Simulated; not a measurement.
# Zr(OH)4 (ZrH4O4): inputs that go wrong

Aim: try 2 inputs for Zr(OH)4 (ZrH4O4) as typed, read how each ends, and find what has to change.

Method: the settings change from run to run; program: unnamed code, Gaussian basis.

4 further runs of the same task are left out: 4 set aside as unsound or not needed. Runs told in other sessions of the task aren't counted.

**1. The geometry**

The structure was relaxed beforehand with PBE-D4/def2-SVP. Zr takes a core potential in def2 sets; no spin-orbit term is included.

9 atoms, charge 0, spin multiplicity 1.

Atoms are counted from 1 here; the program's logs count them from 0.

Bond lengths: Zr1–O2 1.938 Å, Zr1–O4 1.938 Å, Zr1–O6 1.938 Å, Zr1–O8 1.938 Å, O2–H3 0.964 Å, O4–H5 0.964 Å, O6–H7 0.964 Å, O8–H9 0.964 Å. Angles: O2–Zr1–O4 109.5°, O2–Zr1–O6 109.5°, O2–Zr1–O8 109.5°, O4–Zr1–O6 109.5°, O4–Zr1–O8 109.5°, O6–Zr1–O8 109.5°, Zr1–O2–H3 179.7°, Zr1–O4–H5 179.7°, Zr1–O6–H7 179.7°, Zr1–O8–H9 179.7°.

**2. Attempt 1**

File in.yaml:

```yaml
crystal:
  periodic: [false, false, false]
  atoms:
    - {symbol: Zr, position_ang: [0.000032, -0.000019, 0.000030]}
    - {symbol: O, position_ang: [-0.462955, 0.232159, 1.968205]}
    - {symbol: H, position_ang: [-0.698432, 0.344620, 2.946461]}
    - {symbol: O, position_ang: [2.006798, 0.222201, -0.255812]}
    - {symbol: H, position_ang: [3.004623, 0.337789, -0.382377]}
    - {symbol: O, position_ang: [-0.983583, 1.403234, -1.097855]}
    - {symbol: H, position_ang: [-1.469225, 2.101002, -1.647695]}
    - {symbol: O, position_ang: [-0.560332, -1.857549, -0.614427]}
    - {symbol: H, position_ang: [-0.836926, -2.783447, -0.916520]}
basis:
  gaussian: {orbitals: "6-311G**"}
hamiltonian: {xc: {name: HSE06}}
scf: {omitted_lower_state_checks: [starts]}
output: {forces: true}
```

Command:

```bash
> dft run in.yaml --threads 4 --pin off --events-out ev --progress --plain --max-ram 3916MiB
```

The program printed:

```text
Error: <dir> can't be read: No such file or directory (os error 2)
```

Wall time 0.05 s (4 threads of Arm Neoverse V2, shared host).

Diagnosis: Nothing was computed: the input was turned down at the start. The line that matters: «<dir> can't be read: No such file or directory (os error 2)» The program finds no basis under the name given. The cure: choose a basis that the program's library holds for every element. Its coordinates are also moved off the relaxed structure.

**3. Attempt 2**

File in.yaml:

```yaml
crystal:
  periodic: [false, false, false]
  atoms:
    - {symbol: Zr, position_ang: [0.000031, -0.000018, 0.000028]}
    - {symbol: O, position_ang: [-0.440909, 0.221104, 1.874481]}
    - {symbol: H, position_ang: [-0.665173, 0.328209, 2.806153]}
    - {symbol: O, position_ang: [1.911236, 0.211620, -0.243630]}
    - {symbol: H, position_ang: [2.861545, 0.321704, -0.364169]}
    - {symbol: O, position_ang: [-0.936746, 1.336413, -1.045576]}
    - {symbol: H, position_ang: [-1.399262, 2.000954, -1.569233]}
    - {symbol: O, position_ang: [-0.533649, -1.769094, -0.585168]}
    - {symbol: H, position_ang: [-0.797072, -2.650902, -0.872876]}
basis:
  gaussian: {orbitals: def2-SVP, point_charges: [{charge: -1.00, position_ang: [7.664, -0.567, -0.298]}]}
hamiltonian: {xc: {name: PBE0}}
outputs: {forces: true}
```

The command is unchanged.

The program printed:

```text
Error: YAML parse error: error: line 16 column 1: unknown field `outputs`, expected one of crystal, accuracy, basis, kpoints, hamiltonian, magnetization, projection, total_charge, correlation, batch, efield, external_charges, scf, relax, neb, saddle, md, ramp, phonons, dielectric, real_time, elastic, magnetic_configurations, gw, evaluate, workflow, output, checkpoint, execution
  --> <input>:16:1
   |
14 |   gaussian: {orbitals: def2-SVP, point_charges: [{charge: -1.00, …
15 | hamiltonian: {xc: {name: PBE0}}
16 | outputs: {forces: true}
   | ^ unknown field `outputs`, expected one of crystal, accuracy, basis, kpoints, hamiltonian, magnetization, projection, total_charge, correlation, batch, efield, external_charges, scf, relax, neb, saddle, md, ramp, phonons, dielectric, real_time, elastic, magnetic_configurations, gw, evaluate, workflow, output, checkpoint, execution
```

It took 0.05 s on 4 threads of Arm Neoverse V2, shared host.

Diagnosis: The program refused the input. The input holds a key that doesn't belong there. To mend it, remove the key, or spell it as the input reference has it, and remove the point charge.

**4. How the tries ended**

| attempt | level | ended | cause | time |
| --- | --- | --- | --- | --- |
| 1 | HSE06/6-311G** | refused | the program finds no basis under the name given | 0.05 s |
| 2 | PBE0/def2-SVP | refused | the input holds a key that doesn't belong there | 0.05 s |

In words: 2 refused. A refusal costs next to no computing time.
